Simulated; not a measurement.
# InHRh: what a guessed cell relaxes into, part 2 of 2

The task: take a trial cell of InHRh to zero force and stress.

DFT PBE, scalar-relativistic, plane waves, PAW. The steps go on from the part before.

**4. Spin check on a coarse mesh**

Input file input.yaml:

```yaml
crystal:
  lattice:
    - [3.7674883598, 0.0, 0.0]
    - [0.0, 3.7674883598, 0.0]
    - [0.0, 0.0, 3.7797339029]
  atoms:
    - { symbol: In, position: [0.5, 0.5, 0.0] }
    - { symbol: H, position: [0.5, 0.5, 0.5] }
    - { symbol: Rh, position: [0.0, 0.0, 0.0], spin: 1.0 }
basis:
  ecutwfc: 420
kpoints:
  mp_grid: { grid: [4, 4, 4] }
hamiltonian:
  xc: pbe
scf:
  occupations: { method: gaussian, width: 0.1 }
  lower_state_search: "off"
output:
  forces: true
  stress: true
  eigenvalues: true
  populations: true
magnetization:
  spin_polarized: true
```

The run is started by

```console
$ dft run input.yaml --threads 1 --pin off --max-ram 2560MiB --backend cpu --events-out ev --progress --plain --runs-dir out
```

Standard output, shortened:

```text
[...]
SCF converged after 16 iterations
Magnetization: 0.8132 μB (15.9066 up, 15.0934 down)
Absolute magnetization: 0.8133 μB (∫|ρ↑−ρ↓|, with the PAW one-centre terms)
Spin contamination: 0.0037 ħ² per cell (⟨S²⟩ above its minimum at these occupations)
Per-site moments (μB) at R_I (Å): [(0.010229481982040626, 0.779570117473125), (0.07366543705642781, 0.779570117473125), (0.5075903276612548, 1.098906833993085)]
Free energy (F): -12014.080819 eV
[...]
E sigma→0 (E₀):  -12014.073088 eV
Entropy (-TS):   -0.015462 eV (-5.154 meV/atom)
Fermi energy:    9.095268 eV
[...]
--- Forces (eV/Å), atoms counted from 1 ---
  atom   1  In     0.00000000     0.00000000     0.00000000
  atom   2  H      0.00000000     0.00000000     0.00000000
  atom   3  Rh     0.00000000     0.00000000     0.00000000
[...]
--- Stress (GPa, compression-positive) ---
        0.291177       0.000000       0.000000
        0.000000       0.291177       0.000000
        0.000000       0.000000       1.116392
  P = ⅓ Tr σ = 0.5662 GPa (5.662 kbar)
--- Band table (eV; the first three rows and the last of 36) ---
  k-point 0 ↑: bands = ["-68.0709", "-36.1340", "-36.1340", "-35.8421", "-5.1414", "-4.8453", "-4.7983", "-4.6259", "-4.6259", "0.8047", "7.2209", "7.4486", "8.3624", "8.5961", "8.5961", "10.5460", "12.5904", "12.6831", "12.6831", "17.2570"]
[...]
--- Löwdin populations: 3 sites ---
  site symbol       q [e]    m [muB]
     0     In     12.9391     0.1316
     1      H      1.0393     0.0832
     2     Rh     16.9513     0.5950
  spilling = 0.002266 (of n_electrons = 31.000000)
```

Run time: 5.1 s. Hardware: 1 thread of Arm Neoverse V1, shared host; peak memory 0.32 GiB.

Per atom:

| atom | moment in the atom's sphere (μB) | Löwdin electrons |
| --- | --- | --- |
| In1 | 0.01 | 12.94 |
| H2 | 0.07 | 1.04 |
| Rh3 | 0.51 | 16.95 |

The same cell is solved with trial moments on Rh. The largest site moment that stays is 0.51 μB and the cell's total 0.81 μB. The workflow keeps spin only above 0.25 μB on a site, so spin is kept from here on.

**5. Relaxation on the finer mesh**

The end of the coarse run is made exact in the group found at a tolerance of 0.06 Å and reduced to its primitive cell.

Input file input.yaml:

```yaml
crystal:
  lattice:
    - [3.7674883598, 0.0, 0.0]
    - [0.0, 3.7674883598, 0.0]
    - [0.0, 0.0, 3.7797339029]
  atoms:
    - { symbol: In, position: [0.5, 0.5, 0.0] }
    - { symbol: H, position: [0.5, 0.5, 0.5] }
    - { symbol: Rh, position: [0.0, 0.0, 0.0], spin: 0.56 }
basis:
  ecutwfc: 420
kpoints:
  mp_grid: { grid: [12, 12, 12] }
hamiltonian:
  xc: pbe
scf:
  occupations: { method: gaussian, width: 0.1 }
output:
  forces: true
  stress: true
  eigenvalues: true
  populations: true
magnetization:
  spin_polarized: true
relax:
  adjacent_minimum: "off"
  f_tol: 0.01
  max_steps: 80
  cell: { stress_tol: 0.05 }
```

The run is started by

```console
$ dft run input.yaml --threads 1 --pin off --max-ram 2560MiB --backend cpu --events-out ev --progress --plain --runs-dir out
```

Standard output, shortened:

```text
Warning: RAYON_NUM_THREADS=1 ignored (pool sized by the plan → 1); use --threads N
[...]
[... 5 set-up lines as earlier in the session ...]
[...]
Crystal: 3 atoms, lattice volume = 53.649 Å³
Basis set: ecut = 420 eV, 1021 PW (Γ), exchange–correlation on 54×54×54 points (8 copies of the dense FFT grid, shifted against one another)
Bands: 20, of which v1, the nominal top of the filled ones, is band 16 counted from 1 (15 counted from 0)
[... 1 set-up line as earlier in the session ...]
Space group: P4/mmm (ITA 123), of the structure as read, at distance tolerance 3.8e-5 Å
[...]
  k-point 0 ↑: bands = ["-68.2562", "-36.3172", "-36.3172", "-36.0401", "-5.2460", "-5.0106", "-4.9603", "-4.7869", "-4.7869", "0.7680", "7.0825", "7.2092", "8.1589", "8.4301", "8.4301", "10.3895", "12.2392", "12.6116", "12.6116", "16.9333"]
[...]
--- Relaxed structure (4 steps of the walk, 4 accepted, 1 SCFs on fresh bases) ---
  F+E_penalty+E_count = -12014.16170051 eV   max|allowed force component| = 4.602e-31 eV/Å   (the final SCF, on the basis selected at the relaxed cell)
  cell:  # Å, volume = 54.3665 Å³
    - [3.7642142712438376, 3.0060122263559927e-35, 0.0]
    - [7.81563178852558e-35, 3.7642142712438376, 0.0]
    - [0.0, 0.0, 3.8369171887615643]
  atoms:
    - { symbol: In, position: [0.5, 0.5, 0.0] }
    - { symbol: H, position: [0.5, 0.5, 0.5] }
    - { symbol: Rh, position: [-5.587892555930151e-35, -5.2251288343083866e-36, 0.0] }
--- Löwdin populations: 3 sites ---
  site symbol       q [e]    m [muB]
     0     In     12.9373     0.0208
     1      H      1.0405     0.0418
     2     Rh     16.9526     0.6332
  spilling = 0.002244 (of n_electrons = 31.000000)
```

Wall time 2.5 min (1 thread of Arm Neoverse V1, shared host); peak memory 0.6 GiB.

Relaxation path:

| step | energy from step 1 (eV/cell) | largest force component (eV/Å) | pressure (GPa) | volume (Å³) |
| --- | --- | --- | --- | --- |
| 1 | 0.0000 | 0.0000 | 0.39 | 53.65 |
| 2 | -0.0025 | 0.0000 | 0.05 | 54.19 |
| 3 | -0.0028 | 0.0000 | 0.05 | 54.32 |
| 4 | -0.0028 | 0.0000 | -0.02 | 54.37 |
| 5 | -0.0032 | 0.0000 | -0.01 | 54.37 |

Step 1 is the start. Step 5 repeats the geometry before it on a plane-wave basis chosen anew for that cell, so its energy need not be comparable with the rows above.

|  | before | after | change |
| --- | --- | --- | --- |
| a (Å) | 3.767 | 3.764 | -0.1 % |
| b (Å) | 3.767 | 3.764 | -0.1 % |
| c (Å) | 3.780 | 3.837 | +1.5 % |
| volume (Å³/atom) | 17.88 | 18.12 | +1.3 % |
| shortest distance (Å) | 1.890 | 1.918 | +1.5 % |
| space group (0.01 Å) | P4/mmm | P4/mmm | same |

Forces and stress were held to the start's 16 operations: a distortion of lower symmetry was not tested.

Per atom:

| atom | moment in the atom's sphere (μB) | Löwdin electrons |
| --- | --- | --- |
| In1 | 0.00 | 12.94 |
| H2 | 0.04 | 1.04 |
| Rh3 | 0.55 | 16.95 |

**6. Summary of results**

This closing draws on all 2 parts. Changes of volume or cell count from the first structure of part 1.

```
                                                              quantity                                                                      value
                                symmetry at the end (tolerance 0.05 Å)                                               space group P4/mmm (No. 123)
                                                     conventional cell  a = 3.764 Å, b = 3.764 Å, c = 3.837 Å, α = 90.00°, β = 90.00°, γ = 90.00°
                                                                volume                                                              18.12 Å³/atom
energy over the elements (uncorrected; H, N, O, F and Cl as molecules)                                                              +0.82 eV/atom
                                                       gap on the mesh                                                               none (metal)
                                                          total moment                                                               0.70 μB/cell
```

The space group P4/mmm (No. 123) is kept, and the volume per atom grows by 26.0 % from the first guess. The formation energy is positive, so the separate elements lie lower. No finished test with a distortion of lower symmetry is shown, so the end may be a saddle point. Other magnetic orders were not searched.
